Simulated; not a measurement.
# Ge4MoW: what a guessed cell relaxes into, part 4 of 4

Where does this trial cell of Ge4MoW go when cell and atoms are let free?

DFT PBE, scalar-relativistic, plane waves, PAW. Earlier steps stand in the parts before.

### 6 Changed: ecutwfc 40.4 Ry, hubbard.sites [{species: W, l: d, u_eff: 5.0}], hubbard.double_counting fll, occupations.width 0.01

The input, input.yaml:

```yaml
crystal:
  lattice:
    - [2.3619767067, -4.1431387717, 0.0]
    - [2.3619767067, 4.1431387717, 0.0]
    - [0.0, 0.0, 4.7234375937]
  atoms:
    - { symbol: Ge, position: [0.3376858232, 0.6623141768, 0.0] }
    - { symbol: Ge, position: [0.8381241722, 0.1618758278, 0.5] }
    - { symbol: Ge, position: [0.6623141768, 0.3376858232, 0.0] }
    - { symbol: Ge, position: [0.1618758278, 0.8381241722, 0.5] }
    - { symbol: Mo, position: [0.0, 0.0, 0.0] }
    - { symbol: W, position: [0.5, 0.5, 0.5] }
basis:
  ecutwfc: "40.4 Ry"
kpoints:
  mp_grid: { grid: [10, 10, 8] }
hamiltonian:
  xc: pbe
  hubbard: { sites: [{ species: W, l: d, u_eff: 5.0 }], double_counting: fll }
scf:
  occupations: { method: gaussian, width: 0.01 }
output:
  forces: true
  eigenvalues: true
  stress: true
```

The run is started by

```
> dft run input.yaml --threads 1 --pin off --max-ram 2560MiB --backend cpu --events-out ev --progress --plain --runs-dir out
```

The log of the run, shortened:

```text
Warning: RAYON_NUM_THREADS=1 ignored (pool sized by the plan → 1); use --threads N
Ge: projections on atomic orbitals take those of the free atom [Ar] 3d10 4s2 4p2, of charge +0.00 (hamiltonian.pseudopotentials.projection_atoms); the dataset's partial waves leave at most 1.2e-6 of an orbital's norm unspanned inside its sphere
[...]
  atom   3  Ge     0.00000000     0.09361889     0.00000000
  atom   4  Ge     0.00000000     0.27048814     0.00000000
  atom   5  Mo     0.00000000     0.00000000     0.00000000
  atom   6  W     -0.00000000     0.00000000     0.00000000
[...]
--- Stress (GPa, compression-positive) ---
        0.539242      -0.000000      -0.000000
        0.000000      -1.372140      -0.000000
       -0.000000      -0.000000       0.693064
  P = ⅓ Tr σ = -0.0466 GPa (-0.466 kbar)
--- Band table (eV; the first three rows and the last of 155) ---
[...]
Occupation matrices written to <dir>
```

Wall time 2.2 min (1 thread of Intel Xeon at 2.70GHz, shared host); peak memory 1.7 GiB.

```
    run     ending                                              energy change  pressure (GPa)  gap (eV)  force (eV/Å)  cycles     time
 step 5  converged                                                          0             0.0      0.00          0.00       -  4.5 min
variant  converged  +1.01 eV/atom (σ→0) (U changed: no physical gain or loss)             0.0      0.00          0.27      10  2.2 min
```

Changing the cutoff, Hubbard U and smearing moves the energy by +1.01 eV/atom (σ→0 values), and the largest force goes from 0.00 to 0.27 eV/Å. The U term adds an energy of its own, so the shift says nothing about which run is better.

### 7 What came out

The summary covers parts 1 to 4. Changes of volume or cell count from the first structure of part 1.

```
                              quantity                                                                      value
symmetry at the end (tolerance 0.05 Å)                                                  space group Cmmm (No. 65)
                     conventional cell  a = 4.724 Å, b = 8.286 Å, c = 4.723 Å, α = 90.00°, β = 90.00°, γ = 90.00°
                                volume                                                              15.41 Å³/atom
              energy over the elements                                                              -0.04 eV/atom
                       gap on the mesh                                                               none (metal)
```

In words: The space group Cmmm (No. 65) is kept, and the volume per atom shrinks by 17.8 % from the first guess. The formation energy of this structure is too near zero to say whether it is bound against the elements. No finished test with a distortion of lower symmetry is shown, so the end may be a saddle point. The runs treat W without spin-orbit coupling. Other magnetic orders were not searched.
